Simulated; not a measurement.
**BeI2: a single-point run**

Aim: a sound single-point run of BeI2. The structure is shown as the input types it. The cell is built on a prototype (fluorite) and needn't be the phase found in nature.

Method: density functional or hybrid calculation with the settings of its input, plane waves (as first typed).

3 further runs of the same task are left out: 3 that didn't finish.

## 1. The structure to begin with

The structure is cubic, space group Fm-3m (No. 225). Conventional cell: a = 7.207 Å, b = 7.207 Å, c = 7.207 Å, α = 90.00°, β = 90.00°, γ = 90.00°. Be (site symmetry m-3m) has 8 I at 3.12 Å as nearest neighbours. I (site symmetry -43m) has 4 Be at 3.12 Å as nearest neighbours.

Coordinates:

```xyz
3
Lattice="0.0000 3.6036 3.6036 3.6036 0.0000 3.6036 3.6036 3.6036 0.0000" Properties=species:S:1:pos:R:3 pbc="T T T"
Be    0.0000    0.0000    0.0000
I     1.8018    1.8018    1.8018
I     5.4053    5.4053    5.4053
```

## 2. The calculation

Contents of input.yaml:

```yaml
crystal:
  lattice:
    - [0.0, 3.6035510872, 3.6035510872]
    - [3.6035510872, 0.0, 3.6035510872]
    - [3.6035510872, 3.6035510872, 0.0]
  atoms:
    - { symbol: Be, position: [0.0, 0.0, 0.0] }
    - { symbol: I, position: [0.25, 0.25, 0.25] }
    - { symbol: I, position: [0.75, 0.75, 0.75] }
kpoints:
  mp_grid: { grid: [4, 4, 4] }
hamiltonian:
  xc: hse06
scf:
  occupations: { method: fermi_dirac, width: 0.02 }
  n_extra_bands: 4
  max_iter: 5
output:
  forces: true
  stress: true
  eigenvalues: true
```

The run is started by

```
$ dft run input.yaml --threads 4 --pin off --max-ram 3686MiB --backend cpu --events-out ev --progress --plain --runs-dir out
```

The program printed, shortened:

```text
Warning: output.stress: scf.convergence.dr2_threshold = 1e-7 eV (the SCF's general default) is looser than the 3e-10 eV advised for a printed stress (1e-10 eV for each atom of the cell: 3). What an SCF threshold leaves in a stress goes as its square root, and in the free energy as the [...]
Warning: output.stress: scf.exx.energy_threshold = 1e-6 eV is looser than the 3e-8 eV advised for a stress under a hybrid functional (1e-8 eV for each atom of the cell: 3). Every SCF of the exchange loop can meet its threshold on dr2 while the loop round them stops early: no threshold on [...]
Warning: RAYON_NUM_THREADS=4 ignored (pool sized by the plan → 4); use --threads N
scf.n_extra_bands = 4 over 18 filled bands (N_el = 36.0): the run solves 22 bands
[...]
Pseudopotentials: kind: paw
Pseudopotential: Be, paw, valence charge 2, recommended cutoff 420 eV (normal), Be.paw
Pseudopotential: I, paw, valence charge 17, recommended cutoff 420 eV (normal), I.paw
Functional definition: HSE06
[...]
Crystal: 3 atoms, lattice volume = 93.588 Å³
Basis set: ecut = 420 eV, 1837 PW (Γ), exchange–correlation on 72×72×72 points (8 copies of the dense FFT grid, shifted against one another)
Bands: 22, of which v1, the nominal top of the filled ones, is band 18 counted from 1 (17 counted from 0)
Symmetry: 48 space group operations
Space group: Fm-3m (ITA 225), of the structure as read, at distance tolerance 4.5e-5 Å
k-points: 8 of 64
[...]
SCF iter   1: F=—  HF=-15116.902967 eV  |F-HF|=—  |Δ(HF+E_count)|=         —  Δρ=2.40e-3  dr2=1.32e-2  ethr=1.77e-3  ⟨swp⟩=7.6  Hψ=731  notcnv=0
[...]
Frozen-core exchange: fock
[...]
SCF 2 stopped early in 2 iterations: F = -15126.226736 eV  dr2 = 2.72e-3
hybrid outer 1: dexx = +1.173e-2 eV, tail = 6.12e-3 eV
[...]
Frozen-core exchange: fock
[...]
SCF 3 stopped early in 4 iterations: F = -15126.227533 eV  dr2 = 5.57e-6
hybrid outer 2: dexx = +4.926e-5 eV, tail = 1.35e-5 eV, Δε = 7.38e-2 eV (about 8.24e-3 eV left of the loop's levels)
[...]
Frozen-core exchange: fock
[...]
hybrid outer 3: dexx = +2.483e-7 eV, tail = 1.73e-7 eV, Δε = 3.40e-3 eV (about 6.47e-4 eV left of the loop's levels)
[...]
Frozen-core exchange: fock
[...]
SCF iter   2: F=-15126.227543 eV  HF=-15126.227543 eV  |F-HF|=2.24e-9  |Δ(HF+E_count)|=   2.41e-8  Δρ=2.05e-6  dr2=5.66e-9  ethr=2.27e-10  ⟨swp⟩=3.1  Hψ=363  notcnv=0
[...]
hybrid outer 4: dexx = +3.142e-9 eV, tail = 1.20e-8 eV, Δε = 1.77e-4 eV (about 8.15e-5 eV left of the loop's levels), ΔF = 4.63e-18 eV/Å (tail 6.51e-4)
hybrid SCF converged: 4 outer / 11 inner (+5 warm-up), last move |dexx| = 3.14e-9 eV, tail = 1.20e-8 eV
Stability not checked: this state was not tested for a lower state beside it, because the functional holds exact exchange (a hybrid, or Hartree-Fock), whose exchange loop this test does not read (fock_operator; see scf.lower_state_search)
Free energy (F): -15126.227543 eV
Frozen-core exchange: fock
[...]
E sigma→0 (E₀):  -15126.226946 eV
Entropy (-TS):   -0.001194 eV (-0.398 meV/atom)
Fermi energy:    6.108512 eV
[...]
--- Forces (eV/Å), atoms counted from 1 ---
  atom   1  Be    -0.00000000     0.00000000    -0.00000000
  atom   2  I     -0.00000000    -0.00000000     0.00000000
  atom   3  I      0.00000000     0.00000000     0.00000000
[...]
--- Stress (GPa, compression-positive) ---
       -0.869200       0.000000       0.000000
        0.000000      -0.869200       0.000000
       -0.000000      -0.000000      -0.869200
  P = ⅓ Tr σ = -0.8692 GPa (-8.692 kbar)
--- Band table (eV; the first three rows and the last of 8) ---
  k-point 0: bands = ["-41.5627", "-41.5627", "-41.5569", "-41.5569", "-41.5569", "-41.5545", "-41.5545", "-41.5545", "-41.5535", "-41.5535", "-8.9070", "-6.5956", "2.2894", "2.2894", "2.2894", "4.3485", "4.3485", "4.3485", "5.7069", "8.4598", "8.4598", "8.4598"]
[...]
```

Wall time 13 s (4 threads of an Arm CPU, shared host); peak memory 1 GiB.

## 3. Checking the result

The run converged and reported no error, with warnings (filled band counts differ across k points, stress exchange threshold loose, stress scf threshold loose). Its log warns: «output.stress: scf.convergence.dr2_threshold = 1e-7 eV (the SCF's general default) is looser than the 3e-10 eV advised for a printed stress (1e-10 eV for each atom of the ...»

Look at the input: scf.max_iter is 5. What could go wrong: too low a cap on iterations. It still converged here, which does not make the setting sound.

The test: delete scf.max_iter (the default then holds).

## 4. Second run, to compare

Besides the cure, the input differs in output requests.

Edit input.yaml of step 2 so:

```diff
@@ -16,3 +16,2 @@
   n_extra_bands: 4
-  max_iter: 5
 output:
@@ -21 +20,5 @@
   eigenvalues: true
+  write_density: true
+  write_potential: true
+  elf: true
+  volumetric_format: npy
```

The run is started by

```
$ dft run input.yaml --threads 4 --pin off --max-ram 3686MiB --backend cpu --events-out ev --progress --plain --runs-dir out
```

The main lines of its log:

```text
[...]
Basis set: ecut = 420 eV, 1837 PW (Γ), exchange–correlation on 72×72×72 points (8 copies of the dense FFT grid, shifted against one another)
[...]
k-points: 8 of 64
[...]
SCF iter   1: F=—  HF=-15116.902967 eV  |F-HF|=—  |Δ(HF+E_count)|=         —  Δρ=2.40e-3  dr2=1.32e-2  ethr=1.77e-3  ⟨swp⟩=7.6  Hψ=731  notcnv=0
preconditioner: auto → none  [insulator: Δε(μ)=0.174 eV  Ē_g=7.972 eV  σ=0.020 eV  W_gap=0.69  n_scr=14 (ndim 8)  ℏωp=15.4 eV  f_vac=0.067  D(μ)=1.10/eV (n_scr^D=0)]
SCF iter   2: F=—  HF=-15116.901407 eV  |F-HF|=—  |Δ(HF+E_count)|=   1.56e-3  Δρ=1.07e-3  dr2=2.82e-3  ethr=3.66e-5  ⟨swp⟩=4.5  Hψ=466  notcnv=0  defer=2
[...]
SCF iter   4: F=—  HF=-15126.227543 eV  |F-HF|=—  |Δ(HF+E_count)|=   6.79e-7  Δρ=9.09e-6  dr2=1.34e-7  ethr=2.57e-9  ⟨swp⟩=3.0  Hψ=372  notcnv=0
SCF iter   5: F=-15126.227543 eV  HF=-15126.227543 eV  |F-HF|=7.44e-10  |Δ(HF+E_count)|=   5.67e-8  Δρ=9.88e-7  dr2=1.44e-9  ethr=3.56e-10  ⟨swp⟩=3.0  Hψ=393  notcnv=0
[...]
Free energy (F): -15126.227543 eV
[...]
E sigma→0 (E₀):  -15126.226946 eV
[...]
Fermi energy:    6.108603 eV
[...]
  P = ⅓ Tr σ = -0.8693 GPa (-8.693 kbar)
[...]
```

Run time: 11 s. Hardware: 4 threads of an Arm CPU, shared host; peak memory 1 GiB.

Axes a, b and c in the maps are those of this run's conventional cell (a, b, c = 7.207, 7.207, 7.207 Å).

Density in a lattice plane of the grid's cell (edges 7.21 and 7.21 Å, at 0.250 of the third edge), which holds I.

Values in e/Å³, 12 rows by 12 columns:
```
 0.05  0.09  0.25  0.38  0.26  0.10  0.05  0.09  0.25  0.38  0.26  0.10
 0.08  0.25  1.00  3.84  0.99  0.26  0.08  0.25  1.00  3.85  0.99  0.26
 0.11  0.38  3.85 17.98  3.84  0.38  0.11  0.38  3.84 17.98  3.85  0.38
 0.08  0.26  0.99  3.85  1.00  0.25  0.08  0.26  0.99  3.84  1.00  0.25
 0.05  0.10  0.26  0.38  0.25  0.09  0.05  0.10  0.26  0.38  0.25  0.09
 0.03  0.05  0.08  0.11  0.08  0.05  0.03  0.05  0.08  0.11  0.08  0.05
 0.05  0.09  0.25  0.38  0.26  0.10  0.05  0.09  0.25  0.38  0.26  0.10
 0.08  0.25  1.00  3.85  0.99  0.26  0.08  0.25  1.00  3.84  0.99  0.26
 0.11  0.38  3.84 17.98  3.85  0.38  0.11  0.38  3.85 17.98  3.84  0.38
 0.08  0.26  0.99  3.84  1.00  0.25  0.08  0.26  0.99  3.85  1.00  0.25
 0.05  0.10  0.26  0.38  0.25  0.09  0.05  0.10  0.26  0.38  0.25  0.09
 0.03  0.05  0.08  0.11  0.08  0.05  0.03  0.05  0.08  0.11  0.08  0.05
```
Columns run along the first of these edges and rows up along the second, over one cell in 12 and 12 even steps from the bottom left corner. Atoms in the plane (fractional): I at (0.25, 0.25), I at (0.75, 0.75), I at (0.25, 0.75), I at (0.75, 0.25).

ELF in the same plane.

Values, 12 rows by 12 columns:
```
0.06 0.39 0.69 0.67 0.69 0.39 0.06 0.39 0.69 0.67 0.69 0.39
0.09 0.69 0.63 0.45 0.63 0.69 0.09 0.69 0.63 0.45 0.63 0.69
0.10 0.67 0.45 0.60 0.45 0.67 0.10 0.67 0.45 0.60 0.45 0.67
0.09 0.69 0.63 0.45 0.63 0.69 0.09 0.69 0.63 0.45 0.63 0.69
0.06 0.39 0.69 0.67 0.69 0.39 0.06 0.39 0.69 0.67 0.69 0.39
0.04 0.06 0.09 0.10 0.09 0.06 0.04 0.06 0.09 0.10 0.09 0.06
0.06 0.39 0.69 0.67 0.69 0.39 0.06 0.39 0.69 0.67 0.69 0.39
0.09 0.69 0.63 0.45 0.63 0.69 0.09 0.69 0.63 0.45 0.63 0.69
0.10 0.67 0.45 0.60 0.45 0.67 0.10 0.67 0.45 0.60 0.45 0.67
0.09 0.69 0.63 0.45 0.63 0.69 0.09 0.69 0.63 0.45 0.63 0.69
0.06 0.39 0.69 0.67 0.69 0.39 0.06 0.39 0.69 0.67 0.69 0.39
0.04 0.06 0.09 0.10 0.09 0.06 0.04 0.06 0.09 0.10 0.09 0.06
```
Columns run along the first of these edges and rows up along the second, over one cell in 12 and 12 even steps from the bottom left corner. Atoms in the plane (fractional): I at (0.25, 0.25), I at (0.75, 0.75), I at (0.25, 0.75), I at (0.75, 0.25).

Both are smooth fields of the valence electrons: close to the nuclei they are not physical.

Maxima of ELF outside the ion cores: 0.81 on the I–Be line, 1.4 Å from I; 0.72 beside I, off the lines to its neighbours, 1.3 Å from I.

```tsv
run	ending	energy change	pressure (GPa)	gap (eV)	force (eV/Å)	cycles	time
first try	converged	0.0 meV/atom	-0.9	0.00	0.00	16	13 s
second try	converged	0	-0.9	0.00	0.00	16	11 s
```

## 5. Results

```
                           quantity                      value
                          first try   converged, 16 SCF cycles
                 setting under test                 max_iter 5
                         second try   converged, 16 SCF cycles
energy (zero set by the potentials)             -15126.2275 eV
                           pressure                  -0.87 GPa
                    gap on the mesh  none (metal on this mesh)
                      largest force                 0.000 eV/Å
```

**Reading.** Both runs end at the same energy: the doubtful setting did not spoil the result here.
